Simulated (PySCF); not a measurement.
# 3,3-dimethylbutylamine (C6H15N): runs on many settings, part 4 of 4

PySCF 2.14.0. Atoms count from 0. Earlier steps stand in the parts before.

### Step 6. TDDFT and polarisability: B3LYP/def2-SVPD

The job: settings as JSON, then the geometry in Å.

```
{"job": {"kind": "uv", "xc": "B3LYP", "basis": "def2-SVPD", "nstates": 25, "ntriplets": 0, "tda": false, "scf": {"conv": 1e-11, "aux": "def2-universal-jkfit"}}, "charge": 0, "multiplicity": 1}
C     -1.236527    -1.631678     0.444729
C     -0.713548    -0.246588     0.046968
C     -1.063646     0.749444     1.154688
C     -1.393698     0.181600    -1.255264
C      0.810528    -0.355574    -0.136153
C      1.539183     0.934258    -0.540109
N      2.975249     0.771261    -0.699085
H     -1.009608    -2.363910    -0.327245
H     -2.314785    -1.606946     0.584512
H     -0.779540    -1.961840     1.375178
H     -0.546824     0.496436     2.077820
H     -2.134231     0.730186     1.347082
H     -0.790775     1.762441     0.871247
H     -1.115140    -0.481396    -2.071517
H     -1.119192     1.197926    -1.524945
H     -2.474815     0.144155    -1.139811
H      1.012733    -1.114077    -0.899738
H      1.246176    -0.713384     0.802698
H      1.152401     1.304509    -1.492034
H      1.388007     1.707093     0.216661
H      3.387121     0.443790     0.169360
H      3.170519     0.071680    -1.408638
```

Level: TDDFT B3LYP/def2-SVPD, vertical, gas phase, core orbitals frozen in the response.

What it wrote:

```text
final grid: 158824 points
cycle   1  E = -292.1519710806  dE =  3.938e-01  |g| = 5.652e-01  |ddm| = 1.521e+01
cycle   2  E = -292.1023499707  dE =  4.962e-02  |g| = 7.259e-01  |ddm| = 7.036e+00
cycle   3  E = -292.2383837712  dE = -1.360e-01  |g| = 5.738e-02  |ddm| = 4.822e+00
cycle   4  E = -292.2389425487  dE = -5.588e-04  |g| = 2.825e-02  |ddm| = 3.481e-01
cycle   5  E = -292.2391154962  dE = -1.729e-04  |g| = 4.934e-03  |ddm| = 2.014e-01
cycle   6  E = -292.2391203730  dE = -4.877e-06  |g| = 1.906e-03  |ddm| = 3.675e-02
cycle   7  E = -292.2391212095  dE = -8.365e-07  |g| = 2.512e-04  |ddm| = 7.617e-03
cycle   8  E = -292.2391212243  dE = -1.484e-08  |g| = 5.241e-05  |ddm| = 1.114e-03
cycle   9  E = -292.2391212249  dE = -6.038e-10  |g| = 2.161e-05  |ddm| = 2.527e-04
cycle  10  E = -292.2391212251  dE = -1.130e-10  |g| = 3.258e-06  |ddm| = 5.538e-05
cycle  11  E = -292.2391212251  dE = -2.615e-12  |g| = 1.056e-06  |ddm| = 1.561e-05
converged SCF energy = -292.2391212251

Static polarisability (au): isotropic 84.040, principal 79.127 80.270 92.723

Singlet excitations
state   eV       nm        f      main configurations
  1   5.8649    211.4   0.02044   H->L 0.78, H->L+1 0.21
  2   6.4488    192.3   0.00730   H->L+1 0.76, H->L 0.21
  3   6.8449    181.1   0.00672   H->L+2 0.95
  4   6.8501    181.0   0.00610   H->L+3 0.91
  5   7.6285    162.5   0.04551   H->L+4 0.59, H->L+5 0.28
  6   7.6471    162.1   0.00119   H->L+6 0.87
  7   7.7455    160.1   0.00533   H->L+5 0.67, H->L+4 0.29
  8   8.0043    154.9   0.00979   H->L+7 0.87
  9   8.0752    153.5   0.00001   H->L+8 0.91
 10   8.2209    150.8   0.07158   H-1->L 0.98
 11   8.2652    150.0   0.06559   H-2->L 0.98
 12   8.3422    148.6   0.00075   H->L+9 0.94
 13   8.5311    145.3   0.03790   H-3->L 0.97
 14   8.7437    141.8   0.01304   H-2->L+1 0.44, H-4->L 0.38, H->L+11 0.14
 15   8.7465    141.8   0.00026   H->L+11 0.77
 16   8.7920    141.0   0.00119   H->L+10 0.91
 17   8.8171    140.6   0.02007   H-1->L+1 0.93
 18   8.9564    138.4   0.00863   H-4->L 0.51, H-2->L+1 0.46
 19   9.0819    136.5   0.00506   H-1->L+2 0.90
 20   9.1134    136.0   0.01654   H-1->L+3 0.97
 21   9.1264    135.9   0.00874   H-2->L+2 0.97
 22   9.1296    135.8   0.01290   H-3->L+1 0.87, H-2->L+3 0.09
 23   9.2363    134.2   0.01633   H->L+12 0.46, H-2->L+3 0.39
 24   9.2710    133.7   0.02052   H->L+12 0.44, H-2->L+3 0.40
 25   9.3997    131.9   0.00030   H-3->L+3 0.66, H-5->L 0.28
```

Wall time 2.5 min (1 thread of Arm Neoverse N1, shared host); peak memory 1 GiB.

The orbitals next to the gap, with their largest atomic shares:

| orbital | eV | atoms |
| --- | --- | --- |
| HOMO−3 | -9.08 | C1 22 %, C0 17 %, C4 13 % |
| HOMO−2 | -8.82 | C1 20 %, C2 16 %, C3 16 % |
| HOMO−1 | -8.76 | C1 22 %, C4 15 %, C3 11 % |
| HOMO | -6.48 | N6 60 %, C5 11 %, C4 8 % |
| LUMO | 0.30 | C4 9 %, C0 8 %, C3 8 % |
| LUMO+1 | 0.82 | H20 14 %, H21 14 %, N6 12 % |
| LUMO+2 | 1.16 | C0 10 %, H19 9 %, H18 9 % |

With each of the 25 states as a Gaussian band of 0.4 eV half-width at 1/e, the curve within the window shown has maxima at 210 nm (ε 870), 183 nm (ε 680), 150 nm (ε 7,300) L/(mol cm). Beyond the last state computed it falls off for lack of states. The curve at chosen wavelengths:

nm, ε (L/mol/cm) and a bar:
```
      128        674 ##
      132       2596 ##########
      137       4453 ##################
      141       4814 ####################
      145       6031 #########################
      149       7271 ##############################
      154       6065 #########################
      158       4212 #################
      162       2983 ############
      167       1809 #######
      171       1061 ####
      175        710 ###
      179        660 ##
      184        678 ##
      188        642 ##
      192        590 ##
      196        582 ##
      201        671 ##
      205        784 ###
      209        861 ###
      214        827 ###
      218        695 ##
      222        518 ##
      226        345 #
      231        181 
      235         98
```

Ground-state properties from the same run:

```csv
property,computed
dipole moment (D),1.34
polarisability (Å³),12.45
HOMO–LUMO gap (eV),6.78
−ε(HOMO) (eV),6.48
```

### Step 7. Run by run: NMR shifts

Shifts (ppm) of some atoms, chosen among heavy atoms and hydrogens apart, means over like atoms, with basis size and wall time:

| run | C5 | C4 | C1 | C0 | H18 | H20 | N6 | functions | time |
| --- | --- | --- | --- | --- | --- | --- | --- | --- | --- |
| HSE06/STO-3G | 41.4 | 37.1 | 34.1 | 26.1 | 1.71 | -0.31 | 14.2 | 50 | 25 s |
| CAM-B3LYP/def2-SVPD | 39.7 | 55.1 | 30.3 | 27.5 | 2.74 | 0.54 | 35.5 | 260 | 88 s |

### Step 8. Run by run: spin-spin couplings

Couplings (Hz), each a mean over the pairs like the one named, with basis size and wall time:

```csv
run,C5–H18,C4–H16,C0–H7,C4–C5,C0–C1,C1–C4,N6–H20,functions,time
PBE0/ANO-RCC-VDZP,114.1,104.6,100.6,67.3,66.7,65.9,-47.0,173,92 s
PBE0/MINI,77.9,73.6,72.7,19.9,23.7,22.9,-26.9,50,16 s
```

### Step 9. Outcome

What follows sums up all 4 parts.

| quantity | value |
| --- | --- |
| 13C shifts against TMS (HSE06/STO-3G, means over atoms taken as alike) | 41.4, 37.1, 34.1, 26.1 ppm |
| 1H shifts against TMS (HSE06/STO-3G, means over atoms taken as alike) | 1.71, 0.76, 0.72, -0.31 ppm |
| 15N shifts against NH3 (HSE06/STO-3G) | 14.2 ppm |
| largest coupling of the table (PBE0/ANO-RCC-VDZP) | 1J(C,H) C5–H18, 114.1 Hz |
| lowest singlet (B3LYP/def2-SVPD) | 5.86 eV (211 nm), f = 0.020 |
| brightest single state of those computed | state 10, 8.22 eV, f = 0.072 |
| range of the shift of N6 | 14.2 to 35.5 ppm |
| range of J(C5,H18), mean over like pairs | 77.9 to 114.1 Hz |
| property runs in this session | 5, of which 0 failed and 2 gave unsound results |

**Reading.** Single values in the summary come from the first run of each kind that ended normally (HSE06/STO-3G; PBE0/ANO-RCC-VDZP; B3LYP/def2-SVPD), which need not be the best level. A minimal basis gives no usable values, so read them as a test of settings alone. At HSE06/STO-3G: The largest span, 46 ppm, is at C5, where the paramagnetic term is -52 ppm. Of the pairs tabulated at PBE0/ANO-RCC-VDZP, C5–H18 (mean over like pairs) couples most strongly (114.1 Hz; Fermi contact 112.6 Hz). Couplings across rotatable bonds belong to this one conformer; where others are populated, the observed values are averages, and the simulated multiplets take (2 J gauche + J anti)/3 across rotating chain bonds. The lowest singlet, at 5.86 eV, is HOMO→LUMO 0.78, HOMO→LUMO+1 0.21 and is weak; of the 25 states computed, the strongest absorption comes from state 10 at 8.22 eV. States above −ε(HOMO) lie where TDDFT describes them poorly and they hang on the basis; the brightest is among them. Across the 2 runs the shift of N6 moves most, between 14.2 (HSE06/STO-3G) and 35.5 ppm (CAM-B3LYP/def2-SVPD). A minimal basis is unusable for shieldings, so that end is no result. The coupling C5–H18, as a mean over pairs of its kind, runs from 77.9 Hz (PBE0/MINI) to 114.1 Hz (PBE0/ANO-RCC-VDZP). Couplings from bases without tight functions are rough.
